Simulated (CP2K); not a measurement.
# C3H9B (BH2(nPr)) at GFN2-xTB, part 2 of 2

CP2K 2026.2.

## 3. The distorted shape, same level

job.inp reads:

```
&GLOBAL
  PROJECT_NAME job
  RUN_TYPE ENERGY
  PRINT_LEVEL MEDIUM
&END GLOBAL

&FORCE_EVAL
  METHOD QUICKSTEP
  &DFT
    CHARGE 0
    MULTIPLICITY 1
    &QS
      METHOD XTB
      EPS_DEFAULT 1.0E-10
      &XTB
        GFN_TYPE TBLITE
        &TBLITE
          METHOD GFN2
        &END TBLITE
        CHECK_ATOMIC_CHARGES F
      &END XTB
    &END QS
    &POISSON
      PERIODIC NONE
      POISSON_SOLVER ANALYTIC
    &END POISSON
    &SCF
      SCF_GUESS ATOMIC
      EPS_SCF 1.0E-06
      MAX_SCF 150
      ADDED_MOS 8
      &DIAGONALIZATION
        ALGORITHM STANDARD
      &END DIAGONALIZATION
      &MIXING
        METHOD DIRECT_P_MIXING
        ALPHA 0.4
      &END MIXING
      &SMEAR ON
        METHOD FERMI_DIRAC
        ELECTRONIC_TEMPERATURE [K] 300
      &END SMEAR
    &END SCF
    &PRINT
      &MOMENTS
        PERIODIC F
        REFERENCE COM
        MAX_MOMENT 1
      &END MOMENTS
      &MO ON
        ENERGIES T
        OCCUPATION_NUMBERS T
        NDIGITS 6
        &EACH
          QS_SCF 0
        &END EACH
        ADD_LAST NUMERIC
      &END MO
      &HIRSHFELD OFF
      &END HIRSHFELD
    &END PRINT
  &END DFT
  &SUBSYS
    &CELL
      ABC [angstrom] 16 16.8 15
      PERIODIC NONE
    &END CELL
    &COORD
      B      8.822200     9.818020     8.417865
      H      9.991260     9.838061     8.438215
      H      8.234390    10.822330     8.297315
      C      8.041700     8.453540     8.476285
      C      7.722320     8.002160     7.035565
      C      6.954720     6.685761     7.016655
      H      7.091050     8.539230     9.007105
      H      8.609780     7.653551     8.954785
      H      8.654530     7.886570     6.478345
      H      7.132560     8.774050     6.536655
      H      6.008740     6.786850     7.544525
      H      6.746010     6.381480     5.992895
      H      7.474684     5.977670     7.449405
    &END COORD
  &END SUBSYS
&END FORCE_EVAL
```

Launch:

```bash
$ OMP_NUM_THREADS=1 cp2k.psmp -i job.inp -o job.out
```

Standard output:

```text
CP2K| version string:                                       CP2K version 2026.2
 CP2K| Input file name                                                   job.inp

 GLOBAL| Basis set file name                                           BASIS_SET
 GLOBAL| Potential file name                                           POTENTIAL
 GLOBAL| Coordinate file name                                      __STD_INPUT__
 GLOBAL| Method name                                                        CP2K
 GLOBAL| Project name                                                        job
 GLOBAL| Run type                                                         ENERGY
 GLOBAL| FFT library                                                       FFTW3
 GLOBAL| Diagonalization library                                       ScaLAPACK
 GLOBAL| Global print level                                               MEDIUM
 GLOBAL| Total number of message passing processes                             1
 GLOBAL| Number of threads for this process                                    1
 GLOBAL| CPU model name                                                  UNKNOWN

 CELL| Volume [angstrom^3]:                                          4032.000000
 CELL| Vector a [angstrom]:      16.000     0.000     0.000   |a| =    16.000000
 CELL| Vector b [angstrom]:       0.000    16.800     0.000   |b| =    16.800000
 CELL| Vector c [angstrom]:       0.000     0.000    15.000   |c| =    15.000000
 CELL| Angle (b,c), alpha [degree]:                                    90.000000
 CELL| Angle (a,c), beta  [degree]:                                    90.000000
 CELL| Angle (a,b), gamma [degree]:                                    90.000000
 CELL| Numerically orthorhombic:                                             YES
 CELL| Periodicity                                                          NONE

 GENERATE|  Preliminary Number of Bonds generated:                             0
 GENERATE|  Achieved consistency in connectivity generation.

                  #####   #####        #     #   #     #       #
                 #     # #     #      #    ##### #     #   # #####  ####
                 #     # #           #       #   ###   #       #   #    #
                 #     #  #####     #        #   #  #  #   #   #   ######
                 #   # #       #   #         #   #   # #   #   #   #
                 #    #  #     #  #          #   #  #  # # #   #    #   #
                  #### #  #####  #           #   ###   ##  #   #     ###

                                   GFN2-xTB
                                 Version 0.0

 xTB| Parameter file                                             xTB1_parameters
 xTB| Basis expansion STO-NG                                                   6
 xTB| Basis expansion STO-NG for Hydrogen                                      4
 xTB| Repulsive pair potential accuracy                               0.1000E-09
 xTB| Repulsive enhancement factor                                      0.000000
 xTB| Halogen interaction potential                                            T
 xTB| Halogen interaction potential cutoff radius                         20.000
 xTB| Nonbonded interactions                                                   F
 xTB| vdW potential type:                                              DFTD3(BJ)
 xTB| D3 Dispersion: Parameter                                         dftd3.dat
 xTB| Huckel constants ks kp kd                        1.850     2.250     2.000
 xTB| Huckel constants ksp k2sh                                  2.080     2.850
 xTB| Mataga-Nishimoto exponent                                            2.000
 xTB| Repulsion potential exponent                                         1.500
 xTB| Coordination number scaling kcn(s) kcn(p) kc     0.006    -0.003    -0.005
 xTB| Electronegativity scaling                                           -0.007
 xTB| Halogen potential scaling kxr kx2                          1.300     0.440
 xTB| SCC mixer:                                                       AUTO
 xTB| tblite accuracy:                                                 1.000E+00
 xTB| tblite SCC mixer damping:                                            0.400
 xTB| tblite SCC mixer iterations:                                           250
 xTB| tblite SCC mixer memory:                                               250
 xTB| tblite SCC mixer solver:                                         GVD
 xTB| tblite SCC mixer omega0:                                         1.000E-02
 xTB| tblite SCC mixer min weight:                                     1.000E+00
 xTB| tblite SCC mixer max weight:                                     1.000E+05
 xTB| tblite SCC mixer weight factor:                                  1.000E-02

 ATOMIC KIND INFORMATION

  1. Atomic kind: B                                     Number of atoms:       1

     Orbital Basis Set                                                 B _STO-4G

       Number of orbital shell sets:                                           2
       Number of orbital shells:                                               2
       Number of primitive Cartesian functions:                                8
       Number of Cartesian basis functions:                                    4
       Number of spherical basis functions:                                    4
       Norm type:                                                              3

     AE Potential information for                                          Boron
       Gaussian exponent of the core charge distribution:               2.974420
       Electronic configuration (s p d ...):                       2   1   0   0

  2. Atomic kind: H                                     Number of atoms:       9

     Orbital Basis Set                                                 H _STO-3G

       Number of orbital shell sets:                                           1
       Number of orbital shells:                                               1
       Number of primitive Cartesian functions:                                3
       Number of Cartesian basis functions:                                    1
       Number of spherical basis functions:                                    1
       Norm type:                                                              3

     AE Potential information for                                       Hydrogen
       Gaussian exponent of the core charge distribution:              12.500000
       Electronic configuration (s p d ...):                       1   0   0   0

  3. Atomic kind: C                                     Number of atoms:       3

     Orbital Basis Set                                                 C _STO-4G

       Number of orbital shell sets:                                           2
       Number of orbital shells:                                               2
       Number of primitive Cartesian functions:                                8
       Number of Cartesian basis functions:                                    4
       Number of spherical basis functions:                                    4
       Norm type:                                                              3

     AE Potential information for                                         Carbon
       Gaussian exponent of the core charge distribution:               3.373250
       Electronic configuration (s p d ...):                       2   2   0   0

 MOLECULE KIND INFORMATION

 All atoms are their own molecule, skipping detailed information

 TOTAL NUMBERS AND MAXIMUM NUMBERS

  Total number of            - Atomic kinds:                                   3
                             - Atoms:                                         13
                             - Shell sets:                                    17
                             - Shells:                                        17
                             - Primitive Cartesian functions:                 59
                             - Cartesian basis functions:                     25
                             - Spherical basis functions:                     25

  Maximum angular momentum of the orbital basis functions:                     1

 MODULE QUICKSTEP: ATOMIC COORDINATES IN ANGSTROM

   Atom Kind Element         X             Y             Z       Z(eff)     Mass
      1    1 B     5      8.822200      9.818020      8.417865   3.0000  10.8110
      2    2 H     1      9.991260      9.838061      8.438215   1.0000   1.0079
      3    2 H     1      8.234390     10.822330      8.297315   1.0000   1.0079
[... 9 lines of this table left out ...]
     13    2 H     1      7.474684      5.977670      7.449405   1.0000   1.0079

 SCF PARAMETERS         Density guess:                                    ATOMIC
                        --------------------------------------------------------
                        max_scf:                                             150
                        max_scf_history:                                       0
                        max_diis:                                              4
                        --------------------------------------------------------
                        eps_scf:                                        1.00E-06
                        eps_scf_history:                                0.00E+00
                        eps_diis:                                       1.00E-01
                        eps_eigval:                                     1.00E-05
                        --------------------------------------------------------
                        level_shift [a.u.]:                             0.000000
                        added MOs                                        13    0
                        --------------------------------------------------------
                        Mixing method:                           DIRECT_P_MIXING
                        --------------------------------------------------------
                        Smear method:                                FERMI_DIRAC
                        Electronic temperature [K]:                        300.0
                        Electronic temperature [a.u.]:                  9.50E-04
                        Accuracy threshold:                             1.00E-10
                        --------------------------------------------------------
                        No outer SCF

 PW_GRID| Information for grid number                                          1
 PW_GRID| Cutoff [a.u.]                                                      1.0
 PW_GRID| spherical cutoff:                                                   NO
 PW_GRID|   Bounds   1             -7       7                Points:          15
 PW_GRID|   Bounds   2             -7       7                Points:          15
 PW_GRID|   Bounds   3             -7       7                Points:          15
 PW_GRID| Volume element (a.u.^3)   8.062         Volume (a.u.^3)     27209.2850
 PW_GRID| Grid span                                                    FULLSPACE

 POISSON| Solver                                                        ANALYTIC
 POISSON| Periodicity                                                       NONE

 Extrapolation method: initial_guess

 Number of electrons:                                                         24
 Number of occupied orbitals:                                                 12
 Number of molecular orbitals:                                                25

 Number of orbital functions:                                                 25
 Number of independent orbital functions:                                     25

 SCF WAVEFUNCTION OPTIMIZATION

  Step     Update method      Time    Convergence         Total energy    Change
  ------------------------------------------------------------------------------
     1 TBLite/Diag 0.40E+00    0.0     0.72335293       -11.4913579278 -1.15E+01
     2 TBLite/Diag 0.40E+00    0.0     0.76084320       -12.0054156332 -5.14E-01
     3 TBLite/Diag 0.40E+00    0.0     0.21783851       -12.2014355077 -1.96E-01
     4 TBLite/Diag 0.40E+00    0.0     0.02438335       -12.2103542466 -8.92E-03
     5 TBLite/Diag 0.40E+00    0.0     0.03029801       -12.2160184228 -5.66E-03
     6 TBLite/Diag 0.40E+00    0.0     0.01220608       -12.2170826769 -1.06E-03
     7 TBLite/Diag 0.40E+00    0.0     0.00735162       -12.2173003435 -2.18E-04
     8 TBLite/Diag 0.40E+00    0.0     0.00185379       -12.2173038500 -3.51E-06
     9 TBLite/Diag 0.40E+00    0.0     0.00051651       -12.2173050925 -1.24E-06
    10 TBLite/Diag 0.40E+00    0.0     0.00009684       -12.2173051298 -3.73E-08
    11 TBLite/Diag 0.40E+00    0.0     0.00002430       -12.2173051291  6.56E-10
    12 TBLite/Diag 0.40E+00    0.0     0.00001393       -12.2173051299 -8.30E-10
    13 TBLite/Diag 0.40E+00    0.0     0.00000182       -12.2173051300 -1.66E-11
    14 TBLite/Diag 0.40E+00    0.0     0.00000047       -12.2173051300 -7.67E-13

  *** SCF run converged in    14 steps ***

  Core Hamiltonian energy:                                    -12.44481933260800
  Repulsive potential energy:                                   0.20176282113549
  Electrostatic energy:                                         0.03141303344065
  Self-consistent dispersion energy:                           -0.00566440560678
  Non-self consistent dispersion energy:                        0.00000275368285
  Correction for halogen bonding:                               0.00000000000000
  Electronic entropic energy:                                  -0.00000000000000
  Fermi energy:                                                -0.28692703370290

  Total energy:                                               -12.21730512995578
  Total energy (extrapolated to T->0):                        -12.21730512995578

 MULLIKEN POPULATION ANALYSIS

  # Atom   Element   Kind        Atomic population                    Net charge
       1     B          1                 2.751787                      0.248213
       2     H          2                 1.093063                     -0.093063
       3     H          2                 1.093617                     -0.093617
[... 9 lines of this table left out ...]
       6     C          3                 4.110200                     -0.110200
 # Total charge                          24.000000                      0.000000

 TB_DIPOLE| Dipole type                                             non-periodic
 TB_DIPOLE| Ref. Point [Bohr]      14.82805822      15.45604585      14.56073479
 TB_DIPOLE| Moment [a.u.]          -0.06434825      -0.14397699       0.00626043
 TB_DIPOLE| Moment [Debye]         -0.16355693      -0.36595298       0.01591243
 TB_DIPOLE| Derivative [a.u.]       0.00000000       0.00000000       0.00000000

 MO| EIGENVALUES AND OCCUPATION NUMBERS
 MO|
 MO|  Index      Eigenvalue [a.u.]        Eigenvalue [eV]             Occupation
 MO|      1              -0.615941             -16.760605               2.000000
 MO|      2              -0.582702             -15.856121               2.000000
 MO|      3              -0.553918             -15.072874               2.000000
[... 21 lines of this table left out ...]
 MO|     25               0.441736              12.020247               0.000000
 MO| Sum:                                                              24.000000
 MO| E(Fermi):           -0.286927 a.u.         -7.807682 eV
 MO| Band gap:            0.153779 a.u.          4.184539 eV

 ENERGY| Total FORCE_EVAL ( QS ) energy [hartree]            -12.217305129955777

 MEMORY| Estimated peak process memory [MiB]                                 140

 -------------------------------------------------------------------------------
 ----                             MULTIGRID INFO                            ----
 -------------------------------------------------------------------------------
 total grid count     :           380              cutoff [a.u.]            1.00

 -------------------------------------------------------------------------------
 -                                                                             -
 -                                T I M I N G                                  -
 -                                                                             -
 -------------------------------------------------------------------------------
 SUBROUTINE                       CALLS  ASD         SELF TIME        TOTAL TIME
                                MAXIMUM       AVERAGE  MAXIMUM  AVERAGE  MAXIMUM
 CP2K                                 1  1.0    0.004    0.004    0.061    0.061
 qs_energies                          1  2.0    0.000    0.000    0.050    0.050
 scf_env_do_scf                       1  3.0    0.000    0.000    0.045    0.045
 scf_env_do_scf_inner_loop           14  4.0    0.007    0.007    0.045    0.045
 qs_scf_new_mos                      14  5.0    0.000    0.000    0.025    0.025
 calculate_dm_sparse                 15  6.0    0.000    0.000    0.014    0.014
 cp_dbcsr_plus_fm_fm_t               15  7.0    0.000    0.000    0.014    0.014
 dbcsr_multiply_generic              15  8.0    0.001    0.001    0.010    0.010
 qs_ks_update_qs_env                 14  5.0    0.000    0.000    0.010    0.010
 rebuild_ks_matrix                   14  6.0    0.000    0.000    0.010    0.010
 build_tblite_ks_matrix              14  7.0    0.009    0.009    0.010    0.010
 copy_dbcsr_to_fm                    29  6.4    0.000    0.000    0.007    0.007
 dbcsr_complete_redistribute         59  8.2    0.003    0.003    0.005    0.005
 qs_init_subsys                       1  2.0    0.001    0.001    0.005    0.005
 make_m2s                            30  9.0    0.000    0.000    0.005    0.005
 -------------------------------------------------------------------------------

 -------------------------------------------------------------------------------
```

It took 0.47 s on 1 thread of Arm Neoverse N1, shared host; peak memory 0.14 GiB.

## 4. What came out

This closing draws on all 2 parts.

At GFN2-xTB:

```
                                                          quantity         value
                                         first shape: total energy  -12.22612 Eh
            first shape: dipole moment (from atomic charges alone)        0.35 D
                                          first shape: HOMO energy     -11.10 eV
                                          first shape: LUMO energy      -6.92 eV
                                        first shape: HOMO–LUMO gap       4.18 eV
                                     distorted shape: total energy  -12.21731 Eh
        distorted shape: dipole moment (from atomic charges alone)        0.40 D
                                      distorted shape: HOMO energy     -11.10 eV
                                      distorted shape: LUMO energy      -6.91 eV
                                    distorted shape: HOMO–LUMO gap       4.18 eV
energy change with the C6–H13 bond shortened from 1.088 to 0.979 Å      0.240 eV
```

**Reading.** With the C6–H13 bond shortened from 1.088 to 0.979 Å the energy rises by 0.24 eV (23.1 kJ/mol). The dipole (first shape) comes from point charges on the atoms alone, without atomic dipoles, so it is partial. The dipole (distorted shape) comes from point charges on the atoms alone, without atomic dipoles, so it is partial.
